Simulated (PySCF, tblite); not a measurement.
# C5H11BGeO: geometry, infrared bands and NMR shifts

Aim: predict the infrared bands and NMR shifts of C5H11BGeO (`B[C@@H]1C[C@@]12C[O][GeH2][CH2]2`).

The runs use tblite 0.8.0 and PySCF 2.14.0, with density-fitted response routines of our own; the level of theory stands in each step. All values are computed, except where a source is named. Atoms are numbered from 0 throughout.

**1. The starting structure**

19 atoms, charge 0, multiplicity 1; geometry from: force field or distance geometry start.

Bonds of the start (Å): B0–C1 1.59, C1–C2 1.49, C2–C3 1.53, C3–C4 1.47, C4–O5 1.36, O5–Ge6 1.80, Ge6–C7 1.96, C3–C1 1.49, C7–C3 1.48, B0–H8 1.19, B0–H9 1.18, C1–H10 1.11, C2–H11 1.10, C2–H12 1.10, C4–H13 1.12, C4–H14 1.11, Ge6–H15 1.53, Ge6–H16 1.53, C7–H17 1.09, C7–H18 1.10.

**2. Geometry optimisation with GFN2-xTB**

The job: settings as JSON, then the geometry in Å.

```
{"job": {"kind": "relax", "xc": "GFN2-xTB", "basis": "xTB"}, "charge": 0, "multiplicity": 1}
B      2.189600     1.273900    -0.702200
C      1.580500    -0.007600     0.014000
C      0.936400    -0.966500    -0.921000
C      0.105400    -0.183600     0.099900
C     -0.594400    -1.078400     1.032700
O     -1.734200    -0.581700     1.571800
Ge    -2.479900     0.255800     0.163100
C     -0.740600     0.892800    -0.464000
H      1.958500     2.347500    -0.236600
H      3.262100     1.131900    -1.166600
H      2.228400    -0.445100     0.805900
H      0.675200    -0.696700    -1.958800
H      1.078300    -2.034800    -0.691700
H     -0.850500    -2.028400     0.490200
H      0.104700    -1.385500     1.841000
H     -3.424400     1.387300     0.574500
H     -3.026500    -0.714600    -0.880500
H     -0.566500     1.866000    -0.003100
H     -0.711900     0.977000    -1.560800
```

Run with:

```bash
$ OMP_NUM_THREADS=1 python probes_run.py task.json out
```

This one command runs all jobs of the session in turn.

Output:

```text
step      E/eV     max force
  0    -638.86495    2.822
  1    -639.16394    1.683
  2    -639.29336    1.173
  3    -639.40207    0.712
  4    -639.47507    0.603
  5    -639.51303    0.446
  6    -639.54270    0.522
  7    -639.57511    0.500
  8    -639.60642    0.424
  9    -639.63546    0.417
 10    -639.65573    0.342
 11    -639.66685    0.271
 12    -639.67368    0.222
 13    -639.68068    0.237
 14    -639.68825    0.227
 15    -639.69499    0.207
 16    -639.70019    0.174
 17    -639.70486    0.165
 18    -639.71022    0.201
 19    -639.71614    0.184
 20    -639.72135    0.161
 21    -639.72541    0.126
 22    -639.72933    0.173
 23    -639.73411    0.231
 24    -639.74000    0.219
 25    -639.74635    0.209
 26    -639.75248    0.206
 27    -639.75878    0.202
 28    -639.76614    0.229
 29    -639.77443    0.261
 30    -639.78253    0.202
 31    -639.79066    0.232
 32    -639.80044    0.216
 33    -639.81290    0.348
 34    -639.81826    0.555
 35    -639.82685    0.636
 36    -639.84251    0.189
 37    -639.84978    0.160
 38    -639.85962    0.326
 39    -639.86564    0.195
 40    -639.87875    0.199
 41    -639.88669    0.232
 42    -639.89287    0.208
 43    -639.89614    0.250
 44    -639.90173    0.196
 45    -639.90827    0.179
 46    -639.91553    0.244
 47    -639.92561    0.252
 48    -639.93522    0.180
 49    -639.94268    0.215
 50    -639.94911    0.196
 51    -639.95206    0.276
 52    -639.95922    0.185
 53    -639.96448    0.165
 54    -639.97220    0.160
 55    -639.97722    0.170
 56    -639.98151    0.169
 57    -639.98692    0.148
 58    -639.99120    0.153
 59    -639.99566    0.163
 60    -639.99932    0.173
 61    -640.00308    0.156
 62    -640.00645    0.150
 63    -640.01037    0.164
 64    -640.01404    0.127
 65    -640.01794    0.107
 66    -640.01946    0.101
 67    -640.02207    0.098
 68    -640.02364    0.089
 69    -640.02505    0.081
 70    -640.02610    0.082
 71    -640.02695    0.070
 72    -640.02759    0.062
 73    -640.02814    0.046
 74    -640.02870    0.063
 75    -640.02931    0.063
 76    -640.02993    0.051
 77    -640.03049    0.049
 78    -640.03097    0.049
 79    -640.03140    0.059
 80    -640.03175    0.050
 81    -640.03200    0.035
 82    -640.03218    0.031
 83    -640.03236    0.033
 84    -640.03259    0.046
 85    -640.03287    0.047
 86    -640.03319    0.043
 87    -640.03356    0.049
 88    -640.03400    0.052
 89    -640.03444    0.042
 90    -640.03479    0.041
 91    -640.03505    0.039
 92    -640.03530    0.036
 93    -640.03561    0.048
 94    -640.03596    0.044
 95    -640.03626    0.039
 96    -640.03648    0.039
 97    -640.03668    0.039
 98    -640.03692    0.041
 99    -640.03719    0.041
100    -640.03742    0.037
101    -640.03757    0.025
102    -640.03768    0.029
103    -640.03782    0.031
104    -640.03801    0.043
105    -640.03820    0.039
106    -640.03835    0.025
107    -640.03843    0.017
108    -640.03849    0.017
109    -640.03854    0.018
110    -640.03858    0.018
111    -640.03863    0.018
112    -640.03868    0.018
113    -640.03876    0.022
114    -640.03884    0.028
115    -640.03895    0.027
116    -640.03909    0.035
117    -640.03928    0.046
118    -640.03951    0.047
119    -640.03974    0.044
120    -640.03990    0.030
121    -640.04004    0.023
122    -640.04018    0.028
123    -640.04031    0.030
124    -640.04041    0.030
125    -640.04048    0.020
126    -640.04053    0.019
127    -640.04058    0.016
128    -640.04064    0.021
129    -640.04069    0.017
130    -640.04072    0.012
131    -640.04075    0.012
132    -640.04078    0.016
133    -640.04080    0.013
134    -640.04082    0.010
```

Along the way: (not every step is listed)

```csv
step,energy from step 0 (eV),largest force (eV/Å)
0,0.0000,2.8217
1,-0.2990,1.6827
2,-0.4284,1.1731
3,-0.5371,0.7121
4,-0.6101,0.6031
5,-0.6481,0.4463
6,-0.6777,0.5220
7,-0.7102,0.4997
8,-0.7415,0.4238
20,-0.8564,0.1607
32,-0.9355,0.2164
44,-1.0368,0.1964
56,-1.1166,0.1691
68,-1.1587,0.0889
80,-1.1668,0.0504
92,-1.1703,0.0357
104,-1.1731,0.0432
116,-1.1741,0.0345
128,-1.1757,0.0207
129,-1.1757,0.0166
130,-1.1758,0.0124
131,-1.1758,0.0124
132,-1.1758,0.0155
133,-1.1758,0.0134
134,-1.1759,0.0095
```

Distances of close pairs at the start and the end, largest changes first:

```csv
bond,before (Å),after (Å),change (Å)
C4–O5,1.355,1.413,+0.058
B0–C1,1.589,1.535,-0.054
C2–C3,1.532,1.478,-0.053
C3–C4,1.470,1.521,+0.051
C1–C2,1.486,1.530,+0.044
C1–C3,1.488,1.527,+0.039
Ge6–C7,1.956,1.988,+0.033
C3–C7,1.481,1.513,+0.032
```

The next job starts from the end point, and lists it.

**3. Harmonic vibrations with GFN2-xTB**

The job: settings as JSON, then the geometry in Å.

```
{"job": {"kind": "ir", "xc": "GFN2-xTB", "basis": "xTB"}, "charge": 0, "multiplicity": 1}
B      2.374438     1.128563    -0.584492
C      1.641231    -0.142751    -0.134246
C      0.800943    -0.952901    -1.122959
C      0.119065    -0.217999    -0.036323
C     -0.464355    -1.001297     1.129603
O     -1.867092    -1.111866     1.001470
Ge    -2.565413     0.234984     0.067198
C     -0.765537     0.966484    -0.356138
H      1.942548     1.798144    -1.441235
H      3.382554     1.428708    -0.073063
H      2.123578    -0.759657     0.619021
H      0.722668    -0.570719    -2.130291
H      0.874678    -2.029319    -1.067888
H     -0.057020    -2.015850     1.166223
H     -0.220020    -0.498233     2.074615
H     -3.459154     1.043453     0.980494
H     -3.405845    -0.400455    -1.011534
H     -0.546993     1.806116     0.308700
H     -0.640078     1.303845    -1.381454
```

Output:

```text
mode    cm-1     km/mol
  1      67.2      0.02
  2     107.9      5.63
  3     153.4      2.14
  4     177.2      2.52
  5     235.7      2.01
  6     304.7     10.18
  7     354.9      3.66
  8     380.9      8.35
  9     389.6     18.78
 10     414.2      8.78
 11     468.5     49.80
 12     556.5     41.14
 13     563.0     24.47
 14     621.9     48.43
 15     654.8    140.67
 16     756.1     44.48
 17     787.0     25.27
 18     814.9     26.37
 19     825.5    241.76
 20     826.8    153.30
 21     870.1     25.47
 22     930.6     30.81
 23     935.1     10.40
 24     977.9     11.79
 25    1020.8     40.37
 26    1024.7     13.68
 27    1052.8     96.18
 28    1056.8      4.33
 29    1105.9      8.56
 30    1122.9      7.78
 31    1159.6      6.24
 32    1203.9      2.90
 33    1213.5     70.81
 34    1232.8     53.96
 35    1302.8      7.32
 36    1325.2     27.00
 37    1405.1     16.16
 38    1442.0      1.65
 39    1474.1     14.85
 40    1491.7      0.20
 41    1891.2    263.16
 42    1951.3    529.52
 43    2636.9    122.34
 44    2666.9    150.52
 45    2877.9     62.82
 46    2936.0     31.36
 47    2943.9     48.21
 48    3011.6      9.73
 49    3016.6     59.19
 50    3076.3     23.78
 51    3087.6     33.91
```

Which atoms move in the most intense modes:

```csv
cm⁻¹,km/mol,atoms
655,140.7,"C7 24 %, H15 24 %, H16 21 %"
826,241.8,"H15 47 %, H16 44 %"
827,153.3,"H8 30 %, H9 26 %, B0 23 %"
1053,96.2,"C4 33 %, O5 22 %, H10 10 %"
1891,263.2,"H15 74 %, H16 25 %"
1951,529.5,"H16 73 %, H15 25 %"
2637,122.3,"H8 61 %, H9 35 %"
2667,150.5,"H9 57 %, H8 32 %, B0 11 %"
```

**4. Shielding tensors: PBE0/pcSseg-1**

Settings changed since step 3:

```diff
@@ -1,2 +1,2 @@
-{"job": {"kind": "ir", "xc": "GFN2-xTB", "basis": "xTB"}, "charge": 0, "multiplicity": 1}
+{"job": {"kind": "nmr", "xc": "PBE0", "basis": "pcSseg-1"}, "charge": 0, "multiplicity": 1}
 B      2.374438     1.128563    -0.584492
```

Level: GIAO PBE0/pcSseg-1 NMR shielding, non-relativistic, gas phase.

Output:

```text
coarse grid: 70872 points
cycle   1  E = -2373.1637981609  dE =  4.410e-01  |g| = 1.121e+00  |ddm| = 4.020e+00
cycle   2  E = -2372.9232943228  dE =  2.405e-01  |g| = 1.569e+00  |ddm| = 2.016e+00
cycle   3  E = -2373.3000082340  dE = -3.767e-01  |g| = 2.740e-01  |ddm| = 1.559e+00
cycle   4  E = -2373.3126062318  dE = -1.260e-02  |g| = 8.085e-02  |ddm| = 2.749e-01
cycle   5  E = -2373.3135326421  dE = -9.264e-04  |g| = 1.537e-02  |ddm| = 8.454e-02
cycle   6  E = -2373.3135842118  dE = -5.157e-05  |g| = 5.879e-03  |ddm| = 2.181e-02
cycle   7  E = -2373.3135919932  dE = -7.781e-06  |g| = 1.191e-03  |ddm| = 6.423e-03
final grid: 150592 points
cycle   8  E = -2373.3135585241  dE =  1.545e-07  |g| = 1.580e-03  |ddm| = 3.604e-03
cycle   9  E = -2373.3135578650  dE =  6.591e-07  |g| = 2.291e-03  |ddm| = 3.825e-03
cycle  10  E = -2373.3135591168  dE = -1.252e-06  |g| = 1.171e-04  |ddm| = 2.260e-03
cycle  11  E = -2373.3135591204  dE = -3.601e-09  |g| = 2.848e-05  |ddm| = 1.405e-04
cycle  12  E = -2373.3135591205  dE = -1.173e-10  |g| = 2.895e-06  |ddm| = 1.949e-05
converged SCF energy = -2373.3135591205

GIAO shielding tensors (ppm)
atom      isotropic    diamagn.    paramagn.     s11        s22        s33       span
  0 B       14.132     192.935    -178.802    -66.330    -19.402    128.129    194.458
  1 C      157.875     254.101     -96.227    102.743    180.839    190.042     87.299
  2 C      149.069     253.335    -104.266    122.622    158.032    166.553     43.931
  3 C      145.387     254.046    -108.658    114.928    150.532    170.701     55.773
  4 C      105.354     241.588    -136.234     65.533    104.143    146.387     80.854
  5 O      310.187     401.888     -91.701    248.276    290.658    391.628    143.352
  6 Ge    1306.649    2755.526   -1448.877   1158.034   1254.392   1507.522    349.488
  7 C      162.832     247.936     -85.103    142.057    156.208    190.232     48.174
  8 H       24.261      30.634      -6.373     14.993     27.142     30.648     15.654
  9 H       23.797      29.725      -5.928     17.172     26.623     27.596     10.424
 10 H       30.184      32.964      -2.780     24.086     28.358     38.109     14.022
 11 H       30.182      32.898      -2.715     24.912     27.877     37.758     12.845
 12 H       30.206      32.451      -2.245     25.420     26.893     38.305     12.886
 13 H       28.051      30.594      -2.543     22.662     28.660     32.831     10.170
 14 H       27.568      30.512      -2.944     21.046     27.963     33.694     12.648
 15 H       26.315      28.088      -1.772     19.645     20.804     38.496     18.851
 16 H       26.301      28.469      -2.168     19.746     20.982     38.175     18.428
 17 H       30.013      30.902      -0.888     23.679     28.694     37.666     13.986
 18 H       30.159      31.447      -1.288     24.555     28.786     37.135     12.580
```

It took 76 s on 1 thread of Arm Neoverse N1, shared host; peak memory 0.88 GiB.

The references, computed at this level on geometries of the same kind, shield at (ppm): 1H TMS 31.72, 13C TMS 186.9, 17O H2O 336.1, 11B BF3·OEt2 100.1, 73Ge GeMe4 1331. Their shielding less the atom's gives the shift. The references are single molecules in the gas phase, so shifts against H2O, NH3, PH3, H3PO4 or CFCl3 are not on the usual liquid scales and can be off by tens of ppm. Atoms listed in one row are averaged.

```csv
atoms,environment,σ (ppm),δ (ppm)
C4,sp3 CH2 bonded to O,105.4,81.6
C3,three-membered-ring carbon,145.4,41.5
C2,three-membered-ring carbon,149.1,37.9
C1,three-membered-ring carbon,157.9,29.1
C7,sp3 CH2 bonded to Ge,162.8,24.1
"H8, H9",hydrogen on a boron bonded to C,24.03,7.69
H16,"hydrogen on a germanium bonded to C, O, in a 5-membered ring",26.30,5.42
H15,"hydrogen on a germanium bonded to C, O, in a 5-membered ring",26.32,5.40
H14,hydrogen on an sp3 CH2 bonded to O,27.57,4.15
H13,hydrogen on an sp3 CH2 bonded to O,28.05,3.67
H17,hydrogen on an sp3 CH2 bonded to Ge,30.01,1.70
H18,hydrogen on an sp3 CH2 bonded to Ge,30.16,1.56
H11,hydrogen on a three-membered-ring carbon,30.18,1.53
H10,hydrogen on a three-membered-ring carbon,30.18,1.53
H12,hydrogen on a three-membered-ring carbon,30.21,1.51
B0,"boron bonded to C, 2 H",14.1,85.9
O5,"oxygen bonded to C, Ge, in a 5-membered ring",310.2,25.9
Ge6,"germanium bonded to C, O, 2 H, in a 5-membered ring",1307,24
```

The run also stored atomic charges by several schemes (e):

```csv
atoms,Mulliken,IAO,Hirshfeld,ESP fit
B0,0.22,0.03,0.14,0.29
C1,-0.36,-0.28,-0.11,-0.19
C2,-0.06,-0.26,-0.08,-0.31
C3,-0.52,0.03,0.01,0.30
C4,0.31,-0.05,-0.01,-0.04
O5,-0.71,-0.63,-0.26,-0.46
Ge6,0.69,0.84,0.42,0.61
C7,-0.35,-0.51,-0.15,-0.62
```

Mayer bond orders: B0–C1 1.05, C1–C2 0.90, C2–C3 0.94, C3–C4 0.99, C4–O5 0.93, O5–Ge6 0.82, Ge6–C7 0.93, C3–C1 0.85, C7–C3 0.99.

Ring of atoms C1, C2, C3: NICS(0) -43.2, NICS(1) -6.7, NICS(1)zz -20.4 ppm (means of both faces).

In rings of three or four atoms NICS is ruled by the nearby σ bonds, so it says little on aromaticity.

Ring of atoms C3, C4, O5, Ge6, C7: NICS(0) -6.0, NICS(1) -2.7, NICS(1)zz -2.9 ppm (means of both faces).

**5. Summary of results**

| quantity | value |
| --- | --- |
| strongest single infrared mode (GFN2-xTB) | 1951 cm⁻¹, 530 km/mol |
| zero-point energy (GFN2-xTB) | 89.9 kcal/mol |
| 13C shifts against TMS (PBE0/pcSseg-1) | 81.6, 41.5, 37.9, 29.1, 24.1 ppm |
| 1H shifts against TMS (PBE0/pcSseg-1, means over atoms taken as alike) | 7.69, 5.42, 5.40, 4.15, 3.67, 1.70, 1.56, 1.53, 1.53, 1.51 ppm |
| 11B shifts against BF3·OEt2 (PBE0/pcSseg-1) | 85.9 ppm |
| 17O shifts against H2O (PBE0/pcSseg-1) | 25.9 ppm |
| 73Ge shifts against GeMe4 (PBE0/pcSseg-1) | 24 ppm |

**Reading.** Over 134 steps the energy fell by 1.176 eV; of the close pairs, C4–O5 changed most, 1.355 to 1.413 Å. No mode is imaginary among the 51: a minimum at this level. The strongest single mode, at 1951 cm⁻¹, moves mainly H16. Unscaled tight-binding wavenumbers are off by several per cent, some by more. Its intensities can rank the bands wrongly. At PBE0/pcSseg-1: The widest tensor belongs to Ge6: span 349 ppm, with a paramagnetic part of -1449 ppm. Spin-orbit coupling is left out, which matters for shieldings and couplings at and beside the heavy atoms.
